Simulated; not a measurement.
# CdS: one candidate of a structure search, part 2 of 2

Where does this trial cell of CdS go when cell and atoms are let free?

DFT PBE, scalar-relativistic, plane waves, PAW. Earlier steps stand in the parts before.

**4. Final relaxation**

The end of the coarse run is made exact in the group found at a tolerance of 0.06 Å and reduced to its primitive cell.

File input.yaml:

```yaml
crystal:
  lattice:
    - [0.0, 2.7472682724, 2.7472682724]
    - [2.7472682724, 0.0, 2.7472682724]
    - [2.7472682724, 2.7472682724, 0.0]
  atoms:
    - { symbol: Cd, position: [0.0, 0.0, 0.0] }
    - { symbol: S, position: [0.5, 0.5, 0.5] }
basis:
  ecutwfc: 420
kpoints:
  mp_grid: { grid: [12, 12, 12] }
hamiltonian:
  xc: pbe
scf:
  occupations: { method: gaussian, width: 0.01 }
output:
  forces: true
  stress: true
  eigenvalues: true
relax:
  adjacent_minimum: "off"
  f_tol: 0.01
  max_steps: 80
  cell: { stress_tol: 0.05 }
```

Started as:

```bash
$ dft run input.yaml --threads 1 --pin off --max-ram 2560MiB --backend cpu --events-out ev --progress --plain --runs-dir out
```

What it wrote, cut to the lines that bear on the results:

```text
Warning: RAYON_NUM_THREADS=1 ignored (pool sized by the plan → 1); use --threads N
[...]
Pseudopotentials: kind: paw
Pseudopotential: Cd, paw, valence charge 20, recommended cutoff 420 eV (normal), Cd.paw
Pseudopotential: S, paw, valence charge 6, recommended cutoff 420 eV (normal), S.paw
Functional definition: PBE
[...]
Crystal: 2 atoms, lattice volume = 41.470 Å³
Basis set: ecut = 420 eV, 869 PW (Γ), exchange–correlation on 54×54×54 points (8 copies of the dense FFT grid, shifted against one another)
Bands: 17, of which v1, the nominal top of the filled ones, is band 13 counted from 1 (12 counted from 0)
Symmetry: 48 space group operations
Space group: Fm-3m (ITA 225), of the structure as read, at distance tolerance 3.5e-5 Å
k-points: 72 of 1728
[...]
SCF iter   1: F=—  HF=-9157.558386 eV  |F-HF|=—  |Δ(HF+E_count)|=         —  Δρ=1.11e-3  dr2=6.42e-4  ethr=1.77e-3  ⟨swp⟩=5.0  Hψ=6000  notcnv=0
[...]
  atom   1  Cd     0.00000000    -0.00000000    -0.00000000
  atom   2  S      0.00000000    -0.00000000     0.00000000
[...]
--- Stress (GPa, compression-positive) ---
        0.015744      -0.000000      -0.000000
        0.000000       0.015744       0.000000
       -0.000000       0.000000       0.015744
  P = ⅓ Tr σ = 0.0157 GPa (0.157 kbar)
--- Band table (eV; the first three rows and the last of 72) ---
  k-point 0: bands = ["-92.0761", "-53.1506", "-53.1506", "-53.1506", "-3.2229", "1.8966", "1.8966", "1.8967", "1.8967", "1.8967", "8.7500", "8.7500", "8.7500", "10.3468", "18.6560", "18.6560", "18.6560"]
[...]
--- Relaxed structure (1 steps of the walk, 1 accepted, 1 SCFs on fresh bases) ---
  F+E_penalty+E_count = -9157.55917041 eV   max|allowed force component| = 5.522e-30 eV/Å   (the final SCF, on the basis selected at the relaxed cell)
  cell:  # Å, volume = 41.4699 Å³
    - [0.0, 2.7472682724, 2.7472682724]
    - [2.7472682724, 0.0, 2.7472682724]
    - [2.7472682724, 2.7472682724, 0.0]
  atoms:
    - { symbol: Cd, position: [0.0, 0.0, 0.0] }
    - { symbol: S, position: [0.5, 0.5, 0.5] }
```

Run time: 4 s. Hardware: 1 thread of Intel Xeon Platinum 8488C (Sapphire Rapids), shared host; peak memory 0.39 GiB.

Relaxation path:

```
step  E - E(step 1) (eV/cell)  largest force component (eV/Å)  pressure (GPa)  volume (Å³)
   1                   0.0000                          0.0000            0.02        41.47
   2                   0.0000                          0.0000            0.02        41.47
```

Step 1 is the start. Step 2 repeats the geometry before it on a plane-wave basis chosen anew for that cell, so its energy need not be comparable with the rows above.

Lengths and angles in the start's conventional setting:

|  | before | after | change |
| --- | --- | --- | --- |
| a (Å) | 5.495 | 5.495 | 0.0 % |
| b (Å) | 5.495 | 5.495 | 0.0 % |
| c (Å) | 5.495 | 5.495 | 0.0 % |
| volume (Å³/atom) | 20.73 | 20.73 | 0.0 % |
| shortest distance (Å) | 2.747 | 2.747 | 0.0 % |
| space group (0.01 Å) | Fm-3m | Fm-3m | same |

Forces and stress were held to the start's 48 operations: a distortion of lower symmetry was not tested.

**5. Changing settings: pseudopotentials.kind nc, occupations.method cold**

Edit input.yaml of step 4 so:

```diff
@@ -14,12 +14,8 @@
   xc: pbe
+  pseudopotentials: { kind: nc }
 scf:
-  occupations: { method: gaussian, width: 0.01 }
+  occupations: { method: cold, width: 0.01 }
 output:
   forces: true
+  eigenvalues: true
   stress: true
-  eigenvalues: true
-relax:
-  adjacent_minimum: "off"
-  f_tol: 0.01
-  max_steps: 80
-  cell: { stress_tol: 0.05 }
```

Started as:

```bash
$ dft run input.yaml --threads 1 --pin off --max-ram 2560MiB --backend cpu --events-out ev --progress --plain --runs-dir out
```

What it wrote, cut to the lines that bear on the results:

```text
Warning: basis.ecutwfc = 420 eV is below the records' recommended 1071 eV, and the density's cutoff is lower with it unless basis.ecutrho_ratio is high enough to keep the records' density cutoff: compare with a run at a higher cutoff
Warning: RAYON_NUM_THREADS=1 ignored (pool sized by the plan → 1); use --threads N
[...]
Pseudopotentials: kind: nc
Pseudopotential: Cd, nc, valence charge 20, recommended cutoff 1071 eV (normal), Cd.nc.paw
Pseudopotential: S, nc, valence charge 6, recommended cutoff 770 eV (normal), S.nc.paw (PseudoDojo's, or run here from an input of PseudoDojo's: the run reads no file of this project's for it)
[... 1 set-up line as earlier in the session ...]
[...]
Crystal: 2 atoms, lattice volume = 41.470 Å³
Basis set: ecut = 420 eV, 869 PW (Γ), exchange–correlation on 54×54×54 points (8 copies of the dense FFT grid, shifted against one another)
Bands: 17, of which v1, the nominal top of the filled ones, is band 13 counted from 1 (12 counted from 0)
[... 1 set-up line as earlier in the session ...]
[...]
SCF converged after 8 iterations
Stability not checked: this state was not tested for a lower state beside it, because cold or Methfessel-Paxton smearing, or corrected tetrahedra, fill the levels in a way that the test cannot read (fill_not_monotonic; see scf.lower_state_search)
Free energy (F): -5033.896822 eV
[...]
E sigma→0 (E₀):  -5033.896821 eV
Entropy (-TS):   -0.000003 eV (-0.002 meV/atom)
Fermi energy:    9.780321 eV
[...]
--- Forces (eV/Å), atoms counted from 1 ---
  atom   1  Cd    -0.00000000     0.00000000     0.00000000
  atom   2  S      0.00000000    -0.00000000     0.00000000
[...]
--- Stress (GPa, compression-positive) ---
       -3.725106       0.000000      -0.000000
       -0.000000      -3.725106      -0.000000
        0.000000       0.000000      -3.725106
  P = ⅓ Tr σ = -3.7251 GPa (-37.251 kbar)
--- Band table (eV; the first three rows and the last of 72) ---
  k-point 0: bands = ["-96.7711", "-57.5875", "-57.5875", "-57.5875", "-3.0484", "1.6410", "1.6410", "1.6781", "1.6781", "1.6781", "8.9164", "8.9164", "8.9164", "10.3762", "19.0310", "19.0310", "19.0310"]
[...]
```

Run time: 2 s. Hardware: 1 thread of Intel Xeon Platinum 8488C (Sapphire Rapids), shared host; peak memory 0.32 GiB.

```
    run     ending   energy change  pressure (GPa)  gap (eV)  force (eV/Å)  cycles  time
 step 4  converged               -             0.0      0.26          0.00       -   4 s
variant  converged  not comparable            -3.7      0.00          0.00       8   2 s
```

Total energies don't compare across a change of potentials; the pressure goes from 0.0 to -3.7 GPa and the gap on the mesh closes (it was 0.26 eV). The smearing changed too. The cutoff is far under what these potentials recommend, so these values carry a basis error that can be large.

**6. Summary of results**

This closing draws on all 2 parts. Changes of volume or cell count from the first structure of part 1.

| quantity | value |
| --- | --- |
| symmetry at the end (tolerance 0.02 Å) | space group Fm-3m (No. 225) |
| conventional cell | a = 5.495 Å, b = 5.495 Å, c = 5.495 Å, α = 90.00°, β = 90.00°, γ = 90.00° |
| volume | 20.73 Å³/atom |
| energy over the elements | -0.52 eV/atom |
| gap on the mesh | 0.26 eV |

In words: The symmetry goes from space group Immm (No. 71) to space group Fm-3m (No. 225), and the volume per atom shrinks by 20.9 % from the first guess. A negative formation energy is needed for stability but isn't enough; other structures and compounds were not set against it here. No finished test with a distortion of lower symmetry is shown, so the end may be a saddle point.
